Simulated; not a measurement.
# Ni2H: the cost of one run

Computed with an electronic-structure code (DFT LDA, PAW, plane waves, scalar-relativistic, unless a step's input says otherwise).

### Step 1. The structure to begin with

The structure is trigonal, space group P3m1 (No. 156). The conventional cell has a = 2.660 Å, b = 2.660 Å, c = 4.330 Å, α = 90.00°, β = 90.00°, γ = 120.00°. Around Ni (site symmetry 3m) lie 3 H at 1.82 Å. Around H (site symmetry 3m) lie 6 Ni at 1.82 Å.

As a file:

```
CELL_PARAMETERS angstrom
2.66000 0.00000 0.00000
-1.33000 2.30363 0.00000
0.00000 0.00000 4.33000
ATOMIC_POSITIONS crystal
Ni 0.66667 0.33333 0.80300
Ni 0.33333 0.66667 0.25400
H 0.00000 0.00000 0.02700
```

Labels such as H3 number the atoms in the order of the input file.

The first starts: parallel moments, plain SCF; opposed moments +-, plain SCF; no spin polarisation; spin on, no moments given (the program may seed its own), plain SCF. Further starts follow from what these give.

“Plain SCF” means no search for lower states. Ends within 0.2 meV/atom and 0.1 μB count as one state.

Site moments are integrals over atomic spheres and don't add up to the total.

### Step 2. Parallel moments, plain SCF

The input, input.yaml:

```yaml
crystal:
  lattice:
    - [2.66000105, 0.0, 0.0]
    - [-1.33000053, 2.30362848, 0.0]
    - [0.0, 0.0, 4.33]
  atoms:
    - { symbol: Ni, position: [0.66666667, 0.33333333, 0.803], spin: 2.0 }
    - { symbol: Ni, position: [0.33333333, 0.66666667, 0.254], spin: 2.0 }
    - { symbol: H, position: [0.0, 0.0, 0.027] }
magnetization:
  spin_polarized: true
hamiltonian:
  xc: lda
  pseudopotentials: { kind: paw }
basis:
  ecutwfc: 420
kpoints:
  mp_grid: { grid: [12, 12, 6] }
scf:
  occupations: { method: gaussian, width: 0.1 }
  lower_state_search: "off"
output:
  forces: true
  stress: true
```

What time and memory should one allow on 2 threads of an Arm CPU, shared host?

About 10 s, with a peak of 0.38 GiB.
